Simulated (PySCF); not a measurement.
# C₃H₆AlFS: NMR shifts at several levels of theory

Aim: compute the NMR shifts of C₃H₆AlFS (`[CH3][AlH][S]/C=C\F`) at several levels, and see how far they spread and what each costs.

Programs: PySCF 2.14.0, with density-fitted response routines of our own. Each step states its level of theory. These are calculated values for one molecule in the gas phase, unless marked as measured. Atoms count from 0, in the outputs and in this text.

## 1. The starting structure

12 atoms, charge 0, multiplicity 1; geometry from: GFN2-xTB. The atoms were then displaced at random by about 0.01 Å, so the start is not that level's minimum.

Bonds of the start (Å): C0–Al1 1.97, Al1–S2 2.28, S2–C3 1.78, C3–C4 1.32, C4–F5 1.41, C0–H6 1.09, C0–H7 1.07, C0–H8 1.13, Al1–H9 1.54, C3–H10 1.04, C4–H11 1.09.

## 2. Relaxing the molecule at PBE0-D3(BJ)/def2-SVP

Job settings and geometry (Å):

```
{"job": {"xc": "PBE0", "basis": "def2-SVP", "d3": "d3bj", "grid": 1, "shake": 0.01, "kind": "geom"}, "charge": 0, "multiplicity": 1}
C     -2.273200    -0.531000     0.238810
Al    -0.676160     0.214900    -0.633180
S      0.964560    -1.251600    -1.234390
C      2.206070    -0.268040    -0.425580
C      1.888920     0.631060     0.492180
F      0.536200     0.833980     0.825370
H     -2.196560    -0.648910     1.318350
H     -2.563730    -1.475240    -0.181850
H     -3.150800     0.162960     0.095460
H     -0.436150     1.485860    -1.468640
H      3.191510    -0.462400    -0.681100
H      2.549050     1.280160     1.072260
```

The run is started by

```
$ OMP_NUM_THREADS=1 python probes_run.py task.json out
```

The driver reads the jobs from task.json and runs them one after another.

The log of the run:

```text
step   0  E = -857.55540259  max force = 0.064330
step   1  E = -857.56292810  max force = 0.014930
step   2  E = -857.56338990  max force = 0.004601
step   3  E = -857.56360440  max force = 0.004178
step   4  E = -857.56373709  max force = 0.001494
step   5  E = -857.56385782  max force = 0.001077
step   6  E = -857.56404689  max force = 0.002702
step   7  E = -857.56420079  max force = 0.002442
step   8  E = -857.56429263  max force = 0.001315
step   9  E = -857.56435176  max force = 0.000955
step  10  E = -857.56438163  max force = 0.001125
step  11  E = -857.56441884  max force = 0.000735
step  12  E = -857.56444957  max force = 0.000959
step  13  E = -857.56448448  max force = 0.001384
step  14  E = -857.56454604  max force = 0.001825
step  15  E = -857.56467184  max force = 0.002063
step  16  E = -857.56475361  max force = 0.001055
step  17  E = -857.56477948  max force = 0.000835
step  18  E = -857.56479768  max force = 0.000363
step  19  E = -857.56481405  max force = 0.000381
step  20  E = -857.56482413  max force = 0.000424
optimisation converged
```

Run time: 2.1 min. Hardware: 1 thread of Arm Neoverse V1, shared host; peak memory 0.53 GiB.

Relaxation path:

| step | energy from step 0 (eV) | largest force component (eV/Å) |
| --- | --- | --- |
| 0 | 0.0000 | 3.3080 |
| 1 | -0.2048 | 0.7677 |
| 2 | -0.2173 | 0.2366 |
| 3 | -0.2232 | 0.2148 |
| 4 | -0.2268 | 0.0768 |
| 5 | -0.2301 | 0.0554 |
| 6 | -0.2352 | 0.1389 |
| 7 | -0.2394 | 0.1256 |
| 8 | -0.2419 | 0.0676 |
| 9 | -0.2435 | 0.0491 |
| 10 | -0.2443 | 0.0578 |
| 11 | -0.2453 | 0.0378 |
| 12 | -0.2462 | 0.0493 |
| 13 | -0.2471 | 0.0712 |
| 14 | -0.2488 | 0.0938 |
| 15 | -0.2522 | 0.1061 |
| 16 | -0.2545 | 0.0543 |
| 17 | -0.2552 | 0.0429 |
| 18 | -0.2557 | 0.0187 |
| 19 | -0.2561 | 0.0196 |
| 20 | -0.2564 | 0.0218 |

Close pairs (by a distance rule), those that changed most:

| bond | before (Å) | after (Å) | change (Å) |
| --- | --- | --- | --- |
| C3–H10 | 1.036 | 1.094 | +0.057 |
| Al1–H9 | 1.540 | 1.586 | +0.046 |
| Al1–F5 | 1.995 | 2.037 | +0.042 |
| S2–C3 | 1.778 | 1.742 | -0.037 |
| C0–H7 | 1.074 | 1.104 | +0.030 |
| C0–H8 | 1.128 | 1.102 | -0.026 |
| C0–Al1 | 1.967 | 1.948 | -0.018 |
| C0–H6 | 1.089 | 1.102 | +0.014 |

The end geometry stands in the next job.

| at the end point | value |
| --- | --- |
| point group (found at 0.08 Å tolerance) | C1 |
| rotational constants (GHz, main isotopes) | 3.144, 2.044, 1.454 |
| dipole moment (D) | 2.66 |

## 3. Shielding tensors: HF/pcSseg-1

Job settings and geometry (Å):

```
{"job": {"kind": "nmr", "xc": "HF", "basis": "pcSseg-1", "pop": false}, "charge": 0, "multiplicity": 1}
C     -2.071641    -0.270514     0.473378
Al    -0.774879     0.401808    -0.815927
S      0.762105    -1.127754    -1.566559
C      2.010799    -0.606406    -0.470057
C      1.914156     0.413074     0.378214
F      0.702176     1.118295     0.390296
H     -1.583983    -0.876484     1.254460
H     -2.808800    -0.924537    -0.023234
H     -2.636618     0.536716     0.967840
H     -1.029724     1.636963    -1.777684
H      2.954688    -1.159030    -0.485127
H      2.613239     0.830509     1.097367
```

With the program's defaults for keys left out, this is: GIAO HF/pcSseg-1 NMR shielding, non-relativistic, gas phase.

The log of the run:

```text
final grid: 101096 points
cycle   1  E = -855.8220379254  dE =  8.079e-01  |g| = 5.548e-01  |ddm| = 3.014e+00
cycle   2  E = -855.9044175888  dE = -8.238e-02  |g| = 2.826e-01  |ddm| = 7.833e-01
cycle   3  E = -855.9233245856  dE = -1.891e-02  |g| = 6.547e-02  |ddm| = 2.976e-01
cycle   4  E = -855.9251654346  dE = -1.841e-03  |g| = 1.704e-02  |ddm| = 1.172e-01
cycle   5  E = -855.9252895847  dE = -1.242e-04  |g| = 6.747e-03  |ddm| = 2.747e-02
cycle   6  E = -855.9253178887  dE = -2.830e-05  |g| = 2.327e-03  |ddm| = 1.474e-02
cycle   7  E = -855.9253227465  dE = -4.858e-06  |g| = 7.194e-04  |ddm| = 6.801e-03
cycle   8  E = -855.9253230985  dE = -3.519e-07  |g| = 1.958e-04  |ddm| = 1.925e-03
cycle   9  E = -855.9253231221  dE = -2.359e-08  |g| = 9.832e-05  |ddm| = 3.405e-04
cycle  10  E = -855.9253231269  dE = -4.839e-09  |g| = 2.637e-05  |ddm| = 1.831e-04
cycle  11  E = -855.9253231276  dE = -6.601e-10  |g| = 8.438e-06  |ddm| = 7.779e-05
converged SCF energy = -855.9253231276

GIAO shielding tensors (ppm)
atom      isotropic    diamagn.    paramagn.     s11        s22        s33       span
  0 C      198.972     251.842     -52.870    196.209    198.046    202.661      6.452
  1 Al     417.764     791.532    -373.769    361.904    383.296    508.091    146.187
  2 S      678.594    1057.574    -378.980    487.604    728.747    819.430    331.826
  3 C       56.687     258.984    -202.298    -66.137     71.139    165.058    231.195
  4 C       36.326     248.469    -212.142    -64.970     74.777     99.172    164.142
  5 F      381.311     478.892     -97.581    365.421    380.650    397.861     32.441
  6 H       32.077      31.771       0.306     27.235     30.377     38.618     11.383
  7 H       32.080      29.384       2.696     27.552     28.873     39.815     12.263
  8 H       32.025      29.898       2.127     27.427     28.495     40.152     12.725
  9 H       27.330      28.737      -1.407     24.133     24.898     32.960      8.827
 10 H       25.168      28.416      -3.249     21.951     24.665     28.887      6.935
 11 H       24.306      28.354      -4.048     21.606     24.872     26.440      4.835
```

Run time: 7 s. Hardware: 1 thread of Arm Neoverse V1, shared host; peak memory 0.9 GiB.

Shifts follow as δ = σ(reference) − σ, with reference shieldings (ppm) from runs at the same level and on the same kind of geometry: 1H TMS 31.69, 13C TMS 190.8, 19F CFCl3 246.4, 33S CS2 514, 27Al AlH4- 516.2. The references are single molecules in the gas phase, so shifts against H2O, NH3, PH3, H3PO4 or CFCl3 are not on the usual liquid scales and can be off by tens of ppm. Shifts against hydride references such as AlH4− lie on their own scale. Atoms listed in one row are averaged.

| atoms | environment | σ (ppm) | δ (ppm) |
| --- | --- | --- | --- |
| C4 | alkene CH bonded to F | 36.3 | 154.5 |
| C3 | alkene CH | 56.7 | 134.2 |
| C0 | methyl carbon bonded to Al | 199.0 | -8.1 |
| H11 | hydrogen on an alkene CH bonded to F | 24.31 | 7.38 |
| H10 | hydrogen on an alkene CH | 25.17 | 6.52 |
| H9 |  | 27.33 | 4.36 |
| H6, H7, H8 | hydrogen on a methyl carbon bonded to Al | 32.06 | -0.37 |
| Al1 |  | 417.8 | 98.5 |
| S2 | sulfur bonded to C, Al | 679 | -165 |
| F5 |  | 381.3 | -135.0 |

## 4. Shielding tensors: LDA/pcSseg-1

Settings changed since step 3:

```diff
@@ -1,2 +1,2 @@
-{"job": {"kind": "nmr", "xc": "HF", "basis": "pcSseg-1", "pop": false}, "charge": 0, "multiplicity": 1}
+{"job": {"kind": "nmr", "xc": "LDA", "basis": "pcSseg-1", "pop": false}, "charge": 0, "multiplicity": 1}
 C     -2.071641    -0.270514     0.473378
```

Method: GIAO LDA/pcSseg-1 NMR shielding, non-relativistic, gas phase.

The log of the run:

```text
coarse grid: 11312 points
cycle   1  E = -854.0897397208  dE =  4.507e-01  |g| = 6.419e-01  |ddm| = 3.239e+00
cycle   2  E = -853.8603554930  dE =  2.294e-01  |g| = 1.076e+00  |ddm| = 1.664e+00
cycle   3  E = -854.1788979801  dE = -3.185e-01  |g| = 2.578e-01  |ddm| = 1.282e+00
cycle   4  E = -854.1948906096  dE = -1.599e-02  |g| = 9.724e-02  |ddm| = 3.209e-01
cycle   5  E = -854.1973775033  dE = -2.487e-03  |g| = 2.444e-02  |ddm| = 1.191e-01
cycle   6  E = -854.1975217834  dE = -1.443e-04  |g| = 7.852e-03  |ddm| = 2.900e-02
cycle   7  E = -854.1975351238  dE = -1.334e-05  |g| = 3.766e-03  |ddm| = 1.260e-02
cycle   8  E = -854.1975385155  dE = -3.392e-06  |g| = 7.202e-04  |ddm| = 4.772e-03
final grid: 101096 points
cycle   9  E = -854.2300388141  dE = -2.370e-05  |g| = 4.832e-03  |ddm| = 1.633e-02
cycle  10  E = -854.2300258203  dE =  1.299e-05  |g| = 9.695e-03  |ddm| = 1.118e-02
cycle  11  E = -854.2300431761  dE = -1.736e-05  |g| = 1.515e-03  |ddm| = 7.625e-03
cycle  12  E = -854.2300436242  dE = -4.481e-07  |g| = 6.114e-04  |ddm| = 1.685e-03
cycle  13  E = -854.2300437208  dE = -9.656e-08  |g| = 1.745e-04  |ddm| = 7.196e-04
cycle  14  E = -854.2300437283  dE = -7.516e-09  |g| = 3.440e-05  |ddm| = 2.071e-04
cycle  15  E = -854.2300437285  dE = -2.428e-10  |g| = 1.400e-05  |ddm| = 4.254e-05
converged SCF energy = -854.2300437285

GIAO shielding tensors (ppm)
atom      isotropic    diamagn.    paramagn.     s11        s22        s33       span
  0 C      188.518     252.409     -63.891    182.679    187.242    195.634     12.954
  1 Al     319.703     796.655    -476.951    236.556    309.708    412.845    176.289
  2 S      553.983    1058.537    -504.554    390.383    629.779    641.787    251.403
  3 C       52.560     260.616    -208.057    -52.863     64.649    145.893    198.756
  4 C       17.268     250.624    -233.356    -70.096     45.687     76.214    146.310
  5 F      307.109     476.127    -169.018    268.263    325.659    327.405     59.142
  6 H       31.146      30.762       0.385     26.595     29.652     37.193     10.598
  7 H       31.252      28.651       2.601     27.115     28.329     38.311     11.196
  8 H       31.060      29.103       1.957     26.814     27.883     38.484     11.670
  9 H       25.420      27.841      -2.421     22.307     22.959     30.995      8.688
 10 H       24.637      27.960      -3.322     21.625     23.665     28.621      6.996
 11 H       23.274      28.452      -5.178     21.339     23.227     25.256      3.917
```

It took 16 s on 1 thread of Arm Neoverse V1, shared host; peak memory 0.74 GiB.

In short: δ C4 163.5, C3 128.2, C0 -7.8, Al1 152.1, H11 7.55, H10 6.19 ppm.

## 5. Nuclear shieldings: PBE/pcSseg-1

Settings changed since step 4:

```diff
@@ -1,2 +1,2 @@
-{"job": {"kind": "nmr", "xc": "LDA", "basis": "pcSseg-1", "pop": false}, "charge": 0, "multiplicity": 1}
+{"job": {"kind": "nmr", "xc": "PBE", "basis": "pcSseg-1", "pop": false}, "charge": 0, "multiplicity": 1}
 C     -2.071641    -0.270514     0.473378
```

With the program's defaults for keys left out, this is: GIAO PBE/pcSseg-1 NMR shielding, non-relativistic, gas phase.

The log of the run:

```text
coarse grid: 11312 points
cycle   1  E = -857.6433933831  dE =  4.575e-01  |g| = 6.313e-01  |ddm| = 3.235e+00
cycle   2  E = -857.4460989648  dE =  1.973e-01  |g| = 1.026e+00  |ddm| = 1.603e+00
cycle   3  E = -857.7303687109  dE = -2.843e-01  |g| = 2.448e-01  |ddm| = 1.205e+00
cycle   4  E = -857.7451117590  dE = -1.474e-02  |g| = 9.014e-02  |ddm| = 3.000e-01
cycle   5  E = -857.7472694732  dE = -2.158e-03  |g| = 2.213e-02  |ddm| = 1.103e-01
cycle   6  E = -857.7473854048  dE = -1.159e-04  |g| = 7.682e-03  |ddm| = 2.657e-02
cycle   7  E = -857.7473976353  dE = -1.223e-05  |g| = 3.395e-03  |ddm| = 1.105e-02
cycle   8  E = -857.7474001976  dE = -2.562e-06  |g| = 6.062e-04  |ddm| = 4.056e-03
final grid: 101096 points
cycle   9  E = -857.8078827226  dE = -1.246e-05  |g| = 1.376e-02  |ddm| = 2.808e-02
cycle  10  E = -857.8077447308  dE =  1.380e-04  |g| = 2.734e-02  |ddm| = 3.523e-02
cycle  11  E = -857.8079266369  dE = -1.819e-04  |g| = 2.442e-03  |ddm| = 2.708e-02
cycle  12  E = -857.8079282668  dE = -1.630e-06  |g| = 1.030e-03  |ddm| = 3.991e-03
cycle  13  E = -857.8079285192  dE = -2.524e-07  |g| = 3.384e-04  |ddm| = 1.074e-03
cycle  14  E = -857.8079285454  dE = -2.628e-08  |g| = 7.444e-05  |ddm| = 3.442e-04
cycle  15  E = -857.8079285470  dE = -1.571e-09  |g| = 1.584e-05  |ddm| = 9.211e-05
cycle  16  E = -857.8079285471  dE = -5.389e-11  |g| = 3.217e-06  |ddm| = 1.754e-05
converged SCF energy = -857.8079285471

GIAO shielding tensors (ppm)
atom      isotropic    diamagn.    paramagn.     s11        s22        s33       span
  0 C      188.119     251.611     -63.492    184.268    186.528    193.562      9.294
  1 Al     348.501     796.245    -447.744    276.161    332.393    436.950    160.789
  2 S      571.932    1058.748    -486.816    407.649    647.050    661.096    253.446
  3 C       56.906     259.602    -202.696    -44.801     69.947    145.571    190.371
  4 C       22.654     249.916    -227.262    -62.457     51.026     79.393    141.849
  5 F      308.764     476.286    -167.522    270.065    326.700    329.528     59.462
  6 H       31.551      31.195       0.356     27.152     30.122     37.377     10.225
  7 H       31.635      28.975       2.660     27.637     28.828     38.441     10.804
  8 H       31.477      29.452       2.025     27.360     28.379     38.691     11.330
  9 H       26.114      28.380      -2.266     23.006     23.652     31.683      8.677
 10 H       25.110      28.584      -3.474     22.112     24.120     29.096      6.984
 11 H       23.666      29.015      -5.349     21.749     23.643     25.608      3.859
```

Run time: 20 s. Hardware: 1 thread of Arm Neoverse V1, shared host; peak memory 0.74 GiB.

Key values: δ C4 157.4, C3 123.1, C0 -8.1, Al1 134.4, H11 7.53, H10 6.09 ppm.

## 6. Shielding tensors: BLYP/pcSseg-1

Settings changed since step 5:

```diff
@@ -1,2 +1,2 @@
-{"job": {"kind": "nmr", "xc": "PBE", "basis": "pcSseg-1", "pop": false}, "charge": 0, "multiplicity": 1}
+{"job": {"kind": "nmr", "xc": "BLYP", "basis": "pcSseg-1", "pop": false}, "charge": 0, "multiplicity": 1}
 C     -2.071641    -0.270514     0.473378
```

Method: GIAO BLYP/pcSseg-1 NMR shielding, non-relativistic, gas phase.

The log of the run:

```text
coarse grid: 11312 points
cycle   1  E = -858.1281660905  dE =  4.608e-01  |g| = 6.803e-01  |ddm| = 3.233e+00
cycle   2  E = -857.9003772186  dE =  2.278e-01  |g| = 1.109e+00  |ddm| = 1.731e+00
cycle   3  E = -858.2286251317  dE = -3.282e-01  |g| = 2.469e-01  |ddm| = 1.295e+00
cycle   4  E = -858.2434246384  dE = -1.480e-02  |g| = 9.898e-02  |ddm| = 3.100e-01
cycle   5  E = -858.2459822697  dE = -2.558e-03  |g| = 2.606e-02  |ddm| = 1.215e-01
cycle   6  E = -858.2461427580  dE = -1.605e-04  |g| = 8.747e-03  |ddm| = 3.066e-02
cycle   7  E = -858.2461587474  dE = -1.599e-05  |g| = 3.673e-03  |ddm| = 1.214e-02
cycle   8  E = -858.2461616689  dE = -2.922e-06  |g| = 6.911e-04  |ddm| = 4.300e-03
final grid: 101096 points
cycle   9  E = -858.3065774070  dE = -2.199e-05  |g| = 9.188e-03  |ddm| = 2.103e-02
cycle  10  E = -858.3065308595  dE =  4.655e-05  |g| = 1.784e-02  |ddm| = 1.863e-02
cycle  11  E = -858.3065951930  dE = -6.433e-05  |g| = 1.818e-03  |ddm| = 1.299e-02
cycle  12  E = -858.3065958648  dE = -6.718e-07  |g| = 4.576e-04  |ddm| = 2.064e-03
cycle  13  E = -858.3065959057  dE = -4.086e-08  |g| = 2.099e-04  |ddm| = 5.441e-04
cycle  14  E = -858.3065959172  dE = -1.157e-08  |g| = 6.692e-05  |ddm| = 2.640e-04
cycle  15  E = -858.3065959184  dE = -1.140e-09  |g| = 1.762e-05  |ddm| = 7.667e-05
cycle  16  E = -858.3065959185  dE = -8.754e-11  |g| = 4.270e-06  |ddm| = 2.808e-05
converged SCF energy = -858.3065959185

GIAO shielding tensors (ppm)
atom      isotropic    diamagn.    paramagn.     s11        s22        s33       span
  0 C      183.689     250.105     -66.416    180.316    181.771    188.980      8.664
  1 Al     346.868     796.127    -449.260    277.045    327.498    436.059    159.014
  2 S      550.114    1059.131    -509.017    380.014    624.235    646.093    266.080
  3 C       49.396     258.825    -209.429    -55.567     63.429    140.325    195.892
  4 C       16.995     249.498    -232.502    -69.313     46.226     74.073    143.386
  5 F      311.437     477.387    -165.950    276.022    327.503    330.786     54.765
  6 H       31.750      31.414       0.336     27.557     30.397     37.295      9.738
  7 H       31.823      29.158       2.665     28.007     29.171     38.290     10.284
  8 H       31.673      29.635       2.038     27.717     28.694     38.609     10.892
  9 H       26.419      28.737      -2.318     23.304     23.961     31.992      8.688
 10 H       25.300      28.688      -3.388     22.441     24.232     29.227      6.786
 11 H       23.854      29.252      -5.398     22.006     23.708     25.848      3.842
```

Wall time 20 s (1 thread of Arm Neoverse V1, shared host); peak memory 0.74 GiB.

Key values: δ C4 158.3, C3 125.9, C0 -8.4, Al1 133.3, H11 7.51, H10 6.06 ppm.

## 7. NMR shieldings: BP86/pcSseg-1

Settings changed since step 6:

```diff
@@ -1,2 +1,2 @@
-{"job": {"kind": "nmr", "xc": "BLYP", "basis": "pcSseg-1", "pop": false}, "charge": 0, "multiplicity": 1}
+{"job": {"kind": "nmr", "xc": "BP86", "basis": "pcSseg-1", "pop": false}, "charge": 0, "multiplicity": 1}
 C     -2.071641    -0.270514     0.473378
```

Method: GIAO BP86/pcSseg-1 NMR shielding, non-relativistic, gas phase.

The log of the run:

```text
coarse grid: 11312 points
cycle   1  E = -858.2690915028  dE =  4.568e-01  |g| = 6.292e-01  |ddm| = 3.231e+00
cycle   2  E = -858.0761268688  dE =  1.930e-01  |g| = 1.022e+00  |ddm| = 1.573e+00
cycle   3  E = -858.3551044645  dE = -2.790e-01  |g| = 2.428e-01  |ddm| = 1.185e+00
cycle   4  E = -858.3698875086  dE = -1.478e-02  |g| = 8.762e-02  |ddm| = 3.016e-01
cycle   5  E = -858.3719253716  dE = -2.038e-03  |g| = 2.251e-02  |ddm| = 1.056e-01
cycle   6  E = -858.3720384862  dE = -1.131e-04  |g| = 8.535e-03  |ddm| = 2.573e-02
cycle   7  E = -858.3720542992  dE = -1.581e-05  |g| = 3.204e-03  |ddm| = 1.160e-02
cycle   8  E = -858.3720567350  dE = -2.436e-06  |g| = 5.686e-04  |ddm| = 3.882e-03
final grid: 101096 points
cycle   9  E = -858.4325308574  dE = -3.293e-05  |g| = 4.441e-03  |ddm| = 2.084e-02
cycle  10  E = -858.4325211696  dE =  9.688e-06  |g| = 7.286e-03  |ddm| = 9.751e-03
cycle  11  E = -858.4325350010  dE = -1.383e-05  |g| = 1.325e-03  |ddm| = 7.884e-03
cycle  12  E = -858.4325354164  dE = -4.154e-07  |g| = 6.813e-04  |ddm| = 2.431e-03
cycle  13  E = -858.4325355417  dE = -1.253e-07  |g| = 1.821e-04  |ddm| = 7.418e-04
cycle  14  E = -858.4325355485  dE = -6.752e-09  |g| = 5.855e-05  |ddm| = 1.878e-04
cycle  15  E = -858.4325355493  dE = -7.667e-10  |g| = 1.308e-05  |ddm| = 5.557e-05
converged SCF energy = -858.4325355493

GIAO shielding tensors (ppm)
atom      isotropic    diamagn.    paramagn.     s11        s22        s33       span
  0 C      187.625     252.034     -64.409    183.998    186.011    192.864      8.866
  1 Al     349.302     796.214    -446.913    277.395    332.223    438.288    160.892
  2 S      569.754    1058.881    -489.128    403.870    645.177    660.214    256.344
  3 C       56.170     259.914    -203.744    -45.777     69.039    145.248    191.025
  4 C       22.249     250.044    -227.796    -62.976     50.639     79.083    142.059
  5 F      311.252     476.452    -165.200    273.551    328.534    331.671     58.120
  6 H       31.617      31.366       0.251     27.246     30.215     37.391     10.145
  7 H       31.694      29.061       2.633     27.706     28.903     38.474     10.767
  8 H       31.542      29.553       1.989     27.444     28.461     38.721     11.277
  9 H       26.210      28.506      -2.296     23.095     23.766     31.770      8.675
 10 H       25.170      28.537      -3.367     22.207     24.139     29.164      6.957
 11 H       23.723      28.993      -5.269     21.807     23.739     25.623      3.816
```

Run time: 19 s. Hardware: 1 thread of Arm Neoverse V1, shared host; peak memory 0.74 GiB.

This run: δ C4 157.5, C3 123.6, C0 -7.9, Al1 132.5, H11 7.54, H10 6.10 ppm.

(Part 1 of 2 ends here.)
